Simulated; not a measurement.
A run of the program is set up as follows.

File input.yaml:

```yaml
crystal:
  lattice:
    - [4.23698, 2.44622, 6.1284]
    - [-4.23698, 2.44622, 6.1284]
    - [0.0, -4.89244, 6.1284]
  atoms:
    - { symbol: Ba, position: [0.5, 0.5, 0.5] }
    - { symbol: Ba, position: [0.0, 0.0, 0.0] }
    - { symbol: V, position: [0.5, 0.5, 0.0], spin: 2.0 }
    - { symbol: V, position: [0.0, 0.5, 0.5], spin: 2.0 }
    - { symbol: V, position: [0.5, 0.0, 0.5], spin: 2.0 }
    - { symbol: Tl, position: [0.0, 0.0, 0.5] }
    - { symbol: Tl, position: [0.5, 0.0, 0.0] }
    - { symbol: Tl, position: [0.0, 0.5, 0.0] }
    - { symbol: Tl, position: [0.74045, 0.74045, 0.74045] }
    - { symbol: Tl, position: [0.25955, 0.25955, 0.25955] }
    - { symbol: O, position: [0.71652, 0.08089, 0.41242] }
    - { symbol: O, position: [0.41242, 0.71652, 0.08089] }
    - { symbol: O, position: [0.08089, 0.41242, 0.71652] }
    - { symbol: O, position: [0.58757, 0.91911, 0.28348] }
    - { symbol: O, position: [0.91911, 0.28348, 0.58757] }
    - { symbol: O, position: [0.28348, 0.58757, 0.91911] }
    - { symbol: O, position: [0.28348, 0.91911, 0.58757] }
    - { symbol: O, position: [0.58757, 0.28348, 0.91911] }
    - { symbol: O, position: [0.91911, 0.58757, 0.28348] }
    - { symbol: O, position: [0.41242, 0.08089, 0.71652] }
    - { symbol: O, position: [0.08089, 0.71652, 0.41242] }
    - { symbol: O, position: [0.71652, 0.41242, 0.08089] }
kpoints:
  mp_grid: { grid: [3, 3, 3] }
  band_path:
    path:
      - [0.0, 0.0, 0.0]
      - [0.5, 0.0, 0.0]
      - [0.5, 0.2728865088, -0.2728865088]
    npoints: 12
scf:
  occupations: { method: fermi_dirac, width: 0.05 }
hamiltonian:
  xc: r2scan
  pseudopotentials: { kind: all_electron, lapw: { basis_error: 0.002 } }
magnetization:
  spin_polarized: true
output:
  forces: true
  stress: true
  eigenvalues: true
```

Potentials or basis: all-electron LAPW, scalar-relativistic.

Launch:

```sh
$ dft run input.yaml --threads 8 --pin off --max-ram 24576MiB --backend cpu --events-out ev --progress --plain --runs-dir out
```

Problem. What does it give for the net moment?

Solution. 1.29 μB per cell.

Problem. Estimate the band gap along the path.

Solution. None (metal or under the smearing width).

Levels at the corners of the path, in eV from the Fermi level:
Spin up:
```
point  band 232  band 233  band 234  band 235  band 236  band 237  band 238  band 239  band 240  band 241
    Γ     -1.07     -0.60     -0.60     -0.51     -0.34     -0.34     -0.08      1.07      1.70      1.70
    L     -0.84     -0.84     -0.78     -0.52     -0.01      0.27      0.47      1.46      1.80      1.81
   B1     -0.93     -0.93     -0.85     -0.46      0.32      0.67      0.74      1.50      1.52      1.63
```
Spin down:
```tsv
point	band 231	band 232	band 233	band 234	band 235	band 236	band 237	band 238
Γ	-1.44	-1.14	-0.55	-0.49	-0.49	-0.15	0.86	0.86
L	-1.03	-0.88	-0.81	-0.68	0.13	0.29	0.62	0.78
B1	-1.01	-0.94	-0.76	-0.68	0.34	0.50	1.02	1.32
```

Caveat: the k mesh is thin for a metal, which can move the energy by tens of meV per atom; spin-orbit coupling is left out, which moves the levels of the heavy elements; semilocal functionals often make such compounds metallic where correlation or magnetic order opens a gap, which also shifts bond lengths.

Timing: the r2SCAN band structure behind this (22 atoms in its input) took 5.7 min of wall time on 8 threads of Intel Xeon Platinum 8375C (Ice Lake), with a peak memory of 9.8 GiB. The host was shared with other jobs. The program was a development build.
